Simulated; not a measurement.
# BeS (CsCl type): maximally localised Wannier functions, part 2 of 2

Where do the localised orbitals of BeS (CsCl type) sit, how far are they spread, and how do the settings change that? The runs, in order: PBE, anion s p, 6×6×6; PBE, anion s p, 4×4×4; PBE, anion s p, 8×8×8; PBE, anion p, 6×6×6; PBE, all s p, disentangled, 6×6×6; r2SCAN, anion s p, 6×6×6; r2SCAN, all s p, disentangled, 6×6×6 (level, trial orbitals, Wannier mesh).

Plane waves, PAW. The steps go on from the part before.

### Step 6. PBE, all s p, disentangled, 6×6×6

File input.yaml:

```yaml
crystal:
  lattice:
    - [2.9413850405, 0.0, 0.0]
    - [0.0, 2.9413850405, 0.0]
    - [0.0, 0.0, 2.9413850405]
  atoms:
    - { symbol: Be, position: [0.0, 0.0, 0.0] }
    - { symbol: S, position: [0.5, 0.5, 0.5] }
kpoints:
  mp_grid: { grid: [6, 6, 6] }
  band_path:
    path:
      - [[0.0, 0.0, 0.0], [-4.190701569998e-52, 0.5, -5.456414574231e-36], [0.5, 0.5, -8.73026331877e-35], [0.0, 0.0, 0.0], [0.5, 0.5, 0.5], [-4.190701569998e-52, 0.5, -5.456414574231e-36]]
      - [[0.5, 0.5, 0.5], [0.5, 0.5, -8.73026331877e-35]]
    npoints: 10
hamiltonian:
  xc: pbe
scf:
  occupations: { method: fermi_dirac, width: 0.02 }
  n_extra_bands: 8
output:
  forces: false
  stress: false
  eigenvalues: true
  wannier:
    kmesh: [6, 6, 6]
    projections:
      - { species: S, l: s, shell: 3 }
      - { species: S, l: p, shell: 3 }
      - { species: Be, l: s, shell: 2 }
      - { species: Be, l: p, shell: 2 }
    minimise: true
    write_hr: true
    conv_tol: 1.0e-08
    max_iter: 3000
    disentanglement: { window: [-16.93, 25.07], frozen_window: [1.07, 10.57] }
  write_density: true
  write_potential: true
  elf: true
  volumetric_format: npy
```

Started as:

```sh
$ dft run input.yaml --threads 4 --pin off --max-ram 3686MiB --backend cpu --events-out ev --progress --plain --runs-dir out
```

Standard output:

```text
Warning: RAYON_NUM_THREADS=4 ignored (pool sized by the plan → 4); use --threads N
Be: the file doesn't list 2p, so it is added from the neutral free atom; the dataset's partial waves leave at most 6.5e-4 of an orbital's norm unspanned inside its sphere
scf.n_extra_bands = 8 over 4 filled bands (N_el = 8.0): the run solves 12 bands
Engine: dft, aarch64-unknown-linux-gnu
Pseudopotentials: kind: paw
Pseudopotential: Be, paw, valence charge 2, recommended cutoff 420 eV (normal), Be.paw
Pseudopotential: S, paw, valence charge 6, recommended cutoff 420 eV (normal), S.paw
Functional definition: PBE
  parameter kappa = 0.804
  parameter beta = 0.06672455060314922
  exchange = pbe_x(kappa = kappa, mu = beta*pi^2/3)
  correlation = pbe_c(beta = beta)
Crystal: 2 atoms, lattice volume = 25.448 Å³
Basis set: ecut = 420 eV, 485 PW (Γ)
Bands: 12, of which v1, the nominal top of the filled ones, is band 4 counted from 1 (3 counted from 0)
Symmetry: 48 space group operations
Space group: Pm-3m (ITA 221), of the structure as read, at distance tolerance 2.9e-5 Å
k-points: 20 of 216
Non-local potential: Be, projectors of the file, l = 0: 2, l = 1: 2, l = 2: 1
Non-local potential: S, projectors of the file, l = 0: 2, l = 1: 2, l = 2: 2
PAW form: soft (Blöchl's): semilocal exchange-correlation on the pseudo side does not see the compensation charge
PAW one-centre angular grid: Be, 110 points (default); XC on 64 Gauss nodes
PAW one-centre angular grid: S, 110 points (default); XC on 64 Gauss nodes
Initial density: superposition of atomic densities (neutral atoms: chi_scale 0, normalization atom), corrected by the library's trained network
Initial wavefunctions: pseudopotential atomic-orbital guess
Functional: x = pbe(κ = 0.804, μ = 0.2195149727645171), c = pbe(β = 0.06672455060314922)
SCF iter   1: F=—  HF=-993.945143 eV  |F-HF|=—  |Δ(HF+E_count)|=         —  Δρ=4.37e-3  dr2=8.40e-3  ethr=1.77e-3  ⟨swp⟩=7.5  Hψ=1560  notcnv=0
preconditioner: auto → none  [insulator: Δε(μ)=0.156 eV  Ē_g=15.699 eV  σ=0.020 eV  W_gap=0.62  n_scr=6 (ndim 8)  ℏωp=20.8 eV  f_vac=0.000  D(μ)=2.61/eV (n_scr^D=32)  ε∞_Penn≈2.8]
SCF iter   2: F=—  HF=-993.942341 eV  |F-HF|=—  |Δ(HF+E_count)|=   2.80e-3  Δρ=1.39e-3  dr2=3.41e-4  ethr=1.05e-4  ⟨swp⟩=2.0  Hψ=511  notcnv=0  defer=41
SCF iter   3: F=—  HF=-993.942298 eV  |F-HF|=—  |Δ(HF+E_count)|=   4.29e-5  Δρ=6.26e-4  dr2=6.70e-5  ethr=4.26e-6  ⟨swp⟩=1.8  Hψ=249  notcnv=0  defer=41
SCF iter   4: F=—  HF=-993.942304 eV  |F-HF|=—  |Δ(HF+E_count)|=   5.91e-6  Δρ=2.11e-4  dr2=6.61e-6  ethr=8.38e-7  ⟨swp⟩=1.0  Hψ=199  notcnv=0  defer=41
SCF iter   5: F=—  HF=-993.942305 eV  |F-HF|=—  |Δ(HF+E_count)|=   8.24e-7  Δρ=3.47e-5  dr2=1.89e-7  ethr=8.27e-8  ⟨swp⟩=1.9  Hψ=273  notcnv=0  defer=41
SCF iter   6: F=-993.942305 eV  HF=-993.942305 eV  |F-HF|=1.40e-10  |Δ(HF+E_count)|=   2.77e-8  Δρ=3.11e-6  dr2=1.54e-9  ethr=1.25e-9  ⟨swp⟩=5.5  Hψ=799  notcnv=0
SCF 1 converged in 6 iterations: F = -993.942305 eV  dr2 = 1.54e-9
NSCF: frozen V_eff on 62 k-points
NSCF: frozen V_eff on 23 k-points
the Wannier pass solved 23 of the 216 points of its mesh, and has the states at the others by symmetry: states obtained by the crystal's operations at points that were solved too leave a residual of 2.38e-13 eV (read by the count's bands and the next), within 4.76e-6 eV
NSCF: frozen V_eff on 23 k-points
the Wannier pass solved 23 of the 216 points of its mesh, and has the states at the others by symmetry: states obtained by the crystal's operations at points that were solved too leave a residual of 2.84e-13 eV (read by the count's bands and the next), within 4.76e-6 eV
SCF converged after 6 iterations
Free energy (F): -993.942305 eV
Harris-Foulkes:  -993.942305 eV  (|F-HF|=1.40e-10)
Internal energy: -993.939138 eV  (E = F + TS)
E sigma→0 (E₀):  -993.940722 eV
Entropy (-TS):   -0.003166 eV (-1.583 meV/atom)
Fermi energy:    8.705703 eV
--- Per-component energies (eV) ---
  E_band       = 18.993179
  E_kinetic    = 124.170932
  E_local      = -76.728655  (includes V_loc(G=0)·N_el)
  E_nonlocal   = 32.961697
  E_hartree    = 25.870036
  E_xc         = -115.830670
  E_vxc        = -107.044329  (∫ρ·V_xc dr)
  E_paw        = -659.470008  (= ΣΔE_a)
  E_vpaw       = -6.106548  (= ΣTr[D̂ρ^β])
  E_aug_tail   = 0.000001  (compensation charges beyond the density's cutoff)
  E_ewald      = -324.912471
  E_smearing   = -0.003166  (= −TS)
  E_closure    = 0.000000  (closes the sum)
  Σ components = -993.942305   (vs F -993.942305, Δ=0.00e0)
--- Band table (eV; the first three rows and the last of 20) ---
  k-point 0: bands = ["-7.2787", "7.0660", "7.0660", "7.0660", "10.3717", "13.7968", "13.7968", "18.7300", "18.7300", "18.7300", "24.2434", "24.2434"]
  k-point 1: bands = ["-6.9452", "4.6156", "7.3835", "7.3835", "11.1742", "14.2108", "16.0702", "17.4353", "17.4353", "18.3725", "24.5100", "24.7374"]
  k-point 2: bands = ["-6.0903", "1.5739", "8.1933", "8.1933", "11.8658", "15.1640", "15.1640", "15.3466", "16.2006", "22.0692", "22.4109", "25.1368"]
  k-point 19: bands = ["-2.1026", "4.3238", "4.3238", "4.3238", "8.2808", "8.2808", "8.2808", "12.6731", "28.8758", "28.8758", "28.8758", "29.1211"]
Wannier search: line search 1 of at most 3000: gauge-dependent spread (as the search counts it) 4.3096933 Å², largest recent change 1.7e0 Å² and fall left 6.8e-3 Å² against conv_tol 1.0e-8 Å², 0 stops escaped
WARN: <dir> 66 periodic images of 66 elements of H(R) lie 4.88e-4 to 1.95e-3 Å beyond their element's nearest image, near the 9.77e-4 Å window within which an element is shared among its images; whether they share it moves the interpolated H(k) by 6.1e-3 eV (Frobenius norm, root mean square over the Brillouin zone); at the model's own mesh points H(k) does not change
```

Wall time 2.5 s (4 threads of Arm Neoverse N1, shared host); peak memory 0.28 GiB.

wannier.win, as written (k points left out):

```
! dft wannier90 interface
! projections by site (counted from 0) and shell: 1 3S, 1 3P, 0 2S, 0 2P
! states of the run's bands (counted from 1): 1-13
num_bands = 13
num_wann  = 8
num_iter  = 2000
conv_tol = 1e-8
conv_window = 5
dis_win_min = -16.93
dis_win_max = 25.07
dis_froz_min = 1.07
dis_froz_max = 10.57
dis_num_iter = 10000
guiding_centres = true
write_hr = true

begin unit_cell_cart
Ang
  2.9413850405  0.0  0.0
  0.0  2.9413850405  0.0
  0.0  0.0  2.9413850405
end unit_cell_cart

begin atoms_frac
Be  0.0  0.0  0.0
S  0.5  0.5  0.5
end atoms_frac

mp_grid = 6 6 6
```

The windows are typed on the program's own energy scale, on which the last band filled by count tops at 9.21 eV (the bands overlap, so it is not filled everywhere).

The head of wannier.spreads.toml:

```toml
omega_i_ang2 = 7.572109704726813
omega_d_ang2 = 0.0100662018516047
omega_od_ang2 = 2.27854281210117
omega_total_ang2 = 9.860718718679589
least_projectability = 0.8822778603615606
b_vectors_match_mmn = true
n_iter = 73
converged = true
rejected_fitted_steps = 0
dis_converged = true
dis_n_iter = 70
dis_n_moved = 0
dis_level_miss = 0.009857175171978714
```

The functions (centres in Å, on-site energies from the highest level of the last filled band):

```csv
n,x,y,z,spread (Å²),on-site (eV),nearest atoms,distance (Å)
1,1.911,1.385,1.385,1.013,-4.087,S2,0.46
2,1.385,1.385,1.911,1.013,-4.086,S2,0.46
3,1.206,1.206,1.206,1.005,-4.203,S2,0.46
4,1.385,1.911,1.385,1.013,-4.086,S2,0.46
5,-0.338,-0.337,-0.337,1.452,1.955,Be1,0.58
6,-0.108,-0.108,0.562,1.455,2.018,Be1,0.58
7,0.562,-0.108,-0.109,1.455,2.018,Be1,0.58
8,-0.108,0.562,-0.108,1.455,2.018,Be1,0.58
```

The largest hoppings ⟨m, 0|H|n, R⟩, one of each Hermitian pair (signs follow the phases of the functions):

```csv
m,n,R,distance (Å),t (eV)
1,3,0 0 0,0.75,2.812
3,4,0 0 0,0.75,2.812
2,3,0 0 0,0.75,2.812
1,4,0 0 0,0.74,-2.752
1,2,0 0 0,0.74,-2.752
2,4,0 0 0,0.74,-2.752
1,8,1 0 0,1.94,-1.846
4,6,0 1 0,1.94,-1.846
1,6,1 0 0,1.94,-1.846
2,8,0 0 1,1.94,-1.845
2,7,0 0 1,1.94,-1.845
4,7,0 1 0,1.94,-1.845
4,7,0 1 1,1.90,-1.815
2,7,0 1 1,1.90,-1.815
```

Interpolated bands at the corners of the path, eV from the highest level of the last filled band:

```csv
point,e1,e2,e3,e4,e5,e6,e7,e8
Γ,-16.49,-2.14,-2.14,-2.14,1.16,9.52,9.52,9.52
X,-14.69,-9.02,-0.44,-0.44,3.05,4.79,4.79,6.34
M,-12.85,-7.25,-7.25,-2.14,0.53,7.24,7.24,7.54
Γ,-16.49,-2.14,-2.14,-2.14,1.16,9.52,9.52,9.52
R,-11.31,-4.88,-4.88,-4.88,-0.93,-0.93,-0.93,3.47
X,-14.69,-9.02,-0.44,-0.44,3.05,4.79,4.79,6.34
R,-11.31,-4.88,-4.88,-4.88,-0.93,-0.93,-0.93,3.47
M,-12.85,-7.25,-7.25,-2.14,0.53,7.24,7.24,7.54
```

Along the path each interpolated band stays within 0.01, 0.04, 0.06, 0.06, 0.39, 0.67, 0.67, 0.75 eV of the nearest computed level, from the lowest band up; bands outside the frozen window needn't match, and between the mesh's points a coarse mesh lets the others stray too.

### Step 7. r2SCAN, anion s p, 6×6×6

input.yaml, as its differences from that of step 6:

```diff
@@ -16,6 +16,6 @@
 hamiltonian:
-  xc: pbe
+  xc: r2scan
 scf:
   occupations: { method: fermi_dirac, width: 0.02 }
-  n_extra_bands: 8
+  n_extra_bands: 6
 output:
@@ -26,7 +26,3 @@
     kmesh: [6, 6, 6]
-    projections:
-      - { species: S, l: s, shell: 3 }
-      - { species: S, l: p, shell: 3 }
-      - { species: Be, l: s, shell: 2 }
-      - { species: Be, l: p, shell: 2 }
+    projections: [{ species: S, l: s, shell: 3 }, { species: S, l: p, shell: 3 }]
     minimise: true
@@ -35,3 +31,2 @@
     max_iter: 3000
-    disentanglement: { window: [-16.93, 25.07], frozen_window: [1.07, 10.57] }
   write_density: true
```

Started as:

```sh
$ dft run input.yaml --threads 4 --pin off --max-ram 3686MiB --backend cpu --events-out ev --progress --plain --runs-dir out
```

Standard output, shortened:

```text
Warning: RAYON_NUM_THREADS=4 ignored (pool sized by the plan → 4); use --threads N
scf.n_extra_bands = 6 over 4 filled bands (N_el = 8.0): the run solves 10 bands
[...]
[... 1 set-up line as earlier in the session ...]
Pseudopotential: Be, paw, valence charge 2, recommended cutoff 500 eV (meta_gga), Be.paw
Pseudopotential: S, paw, valence charge 6, recommended cutoff 500 eV (meta_gga), S.paw
Functional definition: r2SCAN
[...]
Crystal: 2 atoms, lattice volume = 25.448 Å³
Basis set: ecut = 500 eV, 619 PW (Γ), exchange–correlation on 96×96×96 points (64 copies of the dense FFT grid, shifted against one another)
Bands: 10, of which v1, the nominal top of the filled ones, is band 4 counted from 1 (3 counted from 0)
[... 2 set-up lines as earlier in the session ...]
k-points: 20 of 216
[...]
NSCF: frozen V_eff on 23 k-points
the Wannier pass solved 23 of the 216 points of its mesh, and has the states at the others by symmetry: states obtained by the crystal's operations at points that were solved too leave a residual of 2.44e-13 eV (read by the count's bands and the next), within 4.76e-6 eV
SCF converged after 9 iterations
Free energy (F): -998.179942 eV
[...]
E sigma→0 (E₀):  -998.178368 eV
Entropy (-TS):   -0.003148 eV (-1.574 meV/atom)
Fermi energy:    8.825404 eV
[...]
--- Band table (eV; the first three rows and the last of 20) ---
  k-point 0: bands = ["-8.0887", "6.9761", "6.9761", "6.9761", "10.8646", "14.2229", "14.2229", "19.7780", "19.7780", "19.7780"]
[...]
Wannier search: line search 1 of at most 3000: gauge-dependent spread (as the search counts it) 1.9600933 Å², largest recent change 1.3e-1 Å² and fall left 2.7e-4 Å² against conv_tol 1.0e-8 Å², 0 stops escaped
```

It took 2.5 s on 4 threads of Arm Neoverse N1, shared host; peak memory 0.3 GiB.

wannier.win names the bands that the functions span: 1, combinations of 2-5 (counted from 1; 4 are filled by count, though the bands overlap). Combinations are drawn from entangled bands, so such a model needn't follow any one band.

The head of wannier.spreads.toml:

```toml
omega_i_ang2 = 4.9172987583275045
omega_d_ang2 = 0.0005121929075104384
omega_od_ang2 = 1.121232900835556
omega_total_ang2 = 6.039043852070571
least_projectability = 0.8926324825467803
b_vectors_match_mmn = true
n_iter = 45
converged = true
rejected_fitted_steps = 0
```

The functions (centres in Å, on-site energies from the highest level of the last filled band):

```csv
n,x,y,z,spread (Å²),on-site (eV),nearest atoms,distance (Å)
1,1.171,1.171,1.171,1.468,-7.443,S2,0.52
2,1.383,1.383,1.952,1.524,-6.992,S2,0.50
3,1.952,1.383,1.383,1.524,-6.992,S2,0.50
4,1.383,1.952,1.383,1.524,-6.992,S2,0.50
```

Along the path each interpolated band stays within 0.01, 0.11, 0.14, 0.07 eV of the nearest computed level, from the lowest band up.

### Step 8. r2SCAN, all s p, disentangled, 6×6×6

input.yaml, as its differences from that of step 7:

```diff
@@ -19,3 +19,3 @@
   occupations: { method: fermi_dirac, width: 0.02 }
-  n_extra_bands: 6
+  n_extra_bands: 8
 output:
@@ -26,3 +26,7 @@
     kmesh: [6, 6, 6]
-    projections: [{ species: S, l: s, shell: 3 }, { species: S, l: p, shell: 3 }]
+    projections:
+      - { species: S, l: s, shell: 3 }
+      - { species: S, l: p, shell: 3 }
+      - { species: Be, l: s, shell: 2 }
+      - { species: Be, l: p, shell: 2 }
     minimise: true
@@ -31,5 +35,2 @@
     max_iter: 3000
-  write_density: true
-  write_potential: true
-  elf: true
-  volumetric_format: npy
+    disentanglement: { window: [-16.9, 25.1], frozen_window: [1.1, 10.6] }
```

Started as:

```sh
$ dft run input.yaml --threads 4 --pin off --max-ram 3686MiB --backend cpu --events-out ev --progress --plain --runs-dir out
```

Standard output, shortened:

```text
Warning: RAYON_NUM_THREADS=4 ignored (pool sized by the plan → 4); use --threads N
Be: the file doesn't list 2p, so it is added from the neutral free atom; the dataset's partial waves leave at most 6.5e-4 of an orbital's norm unspanned inside its sphere
scf.n_extra_bands = 8 over 4 filled bands (N_el = 8.0): the run solves 12 bands
[...]
[... 4 set-up lines as earlier in the session ...]
[...]
Crystal: 2 atoms, lattice volume = 25.448 Å³
Basis set: ecut = 500 eV, 619 PW (Γ), exchange–correlation on 96×96×96 points (64 copies of the dense FFT grid, shifted against one another)
Bands: 12, of which v1, the nominal top of the filled ones, is band 4 counted from 1 (3 counted from 0)
[... 1 set-up line as earlier in the session ...]
[...]
NSCF: frozen V_eff on 23 k-points
the Wannier pass solved 23 of the 216 points of its mesh, and has the states at the others by symmetry: states obtained by the crystal's operations at points that were solved too leave a residual of 2.83e-13 eV (read by the count's bands and the next), within 4.76e-6 eV
SCF converged after 9 iterations
Free energy (F): -998.179942 eV
[...]
E sigma→0 (E₀):  -998.178368 eV
Entropy (-TS):   -0.003148 eV (-1.574 meV/atom)
Fermi energy:    8.825403 eV
[...]
--- Band table (eV; the first three rows and the last of 20) ---
  k-point 0: bands = ["-8.0887", "6.9761", "6.9761", "6.9761", "10.8646", "14.2229", "14.2229", "19.7780", "19.7780", "19.7780", "24.9923", "24.9923"]
[...]
Wannier search: line search 1 of at most 3000: gauge-dependent spread (as the search counts it) 4.5028231 Å², largest recent change 1.8e0 Å² and fall left 7.4e-3 Å² against conv_tol 1.0e-8 Å², 0 stops escaped
```

It took 3.7 s on 4 threads of Arm Neoverse N1, shared host; peak memory 0.33 GiB.

The windows are typed on the program's own energy scale, on which the last band filled by count tops at 9.24 eV (the bands overlap, so it is not filled everywhere).

The head of wannier.spreads.toml:

```toml
omega_i_ang2 = 7.964343644697607
omega_d_ang2 = 0.010286067674270443
omega_od_ang2 = 2.4065157887774693
omega_total_ang2 = 10.381145501149346
least_projectability = 0.8645168964269937
b_vectors_match_mmn = true
n_iter = 70
converged = true
rejected_fitted_steps = 0
dis_converged = true
dis_n_iter = 63
dis_n_moved = 0
dis_level_miss = 0.007701945115229463
```

The functions (centres in Å, on-site energies from the highest level of the last filled band):

```csv
n,x,y,z,spread (Å²),on-site (eV),nearest atoms,distance (Å)
1,1.914,1.384,1.384,1.037,-4.199,S2,0.46
2,1.384,1.384,1.914,1.037,-4.199,S2,0.46
3,1.205,1.205,1.204,1.029,-4.307,S2,0.46
4,1.384,1.914,1.384,1.037,-4.199,S2,0.46
5,-0.346,-0.346,-0.346,1.558,2.262,Be1,0.60
6,-0.111,-0.111,0.576,1.561,2.341,Be1,0.60
7,0.576,-0.111,-0.111,1.561,2.341,Be1,0.60
8,-0.111,0.576,-0.111,1.561,2.341,Be1,0.60
```

Along the path each interpolated band stays within 0.01, 0.04, 0.06, 0.05, 0.48, 0.80, 0.72, 0.84 eV of the nearest computed level, from the lowest band up; bands outside the frozen window needn't match, and between the mesh's points a coarse mesh lets the others stray too.

### Step 9. All runs side by side

```csv
run,functions,total spread (Å²),invariant part (Å²),mean spread (Å²),largest miss of a band (eV),time
"PBE, anion s p, 6×6×6",4,6.142,5.016,1.535,0.15,1.4 s
"PBE, anion s p, 4×4×4",4,5.400,4.328,1.350,0.31,1 s
"PBE, anion s p, 8×8×8",4,6.562,5.424,1.641,0.05,1.9 s
"PBE, anion p, 6×6×6",3,6.295,6.270,2.098,0.14,1.1 s
"PBE, all s p, disentangled, 6×6×6",8,9.861,7.572,1.233,0.75,2.5 s
"r2SCAN, anion s p, 6×6×6",4,6.039,4.917,1.510,0.14,2.5 s
"r2SCAN, all s p, disentangled, 6×6×6",8,10.381,7.964,1.298,0.84,3.7 s
```

### Step 10. What came out

This closing draws on all 2 parts.

```
                                          quantity                                 value
               total spread, PBE, anion s p, 6×6×6              6.14 Å² over 4 functions
               total spread, PBE, anion s p, 4×4×4              5.40 Å² over 4 functions
               total spread, PBE, anion s p, 8×8×8              6.56 Å² over 4 functions
                 total spread, PBE, anion p, 6×6×6              6.29 Å² over 3 functions
   total spread, PBE, all s p, disentangled, 6×6×6              9.86 Å² over 8 functions
            total spread, r2SCAN, anion s p, 6×6×6              6.04 Å² over 4 functions
total spread, r2SCAN, all s p, disentangled, 6×6×6             10.38 Å² over 8 functions
                          centres of the first set  0.49 to 0.52 Å from the nearest atom
```

In words: With PBE, anion s p, 6×6×6 the 4 functions move off the atoms, with a mean spread of 1.54 Å²; 82 % of the total is gauge invariant. The total spread goes from 5.40 Å² on 4×4×4 to 6.56 Å² on 8×8×8: finite differences in k understate it on coarse meshes, while the largest miss of a band goes from 0.31 to 0.05 eV. On one set and mesh the functional gives 6.14 (PBE), 6.04 (r2SCAN) Å². The disentangled models miss some band by up to 0.8 eV, which may lie outside their frozen windows.
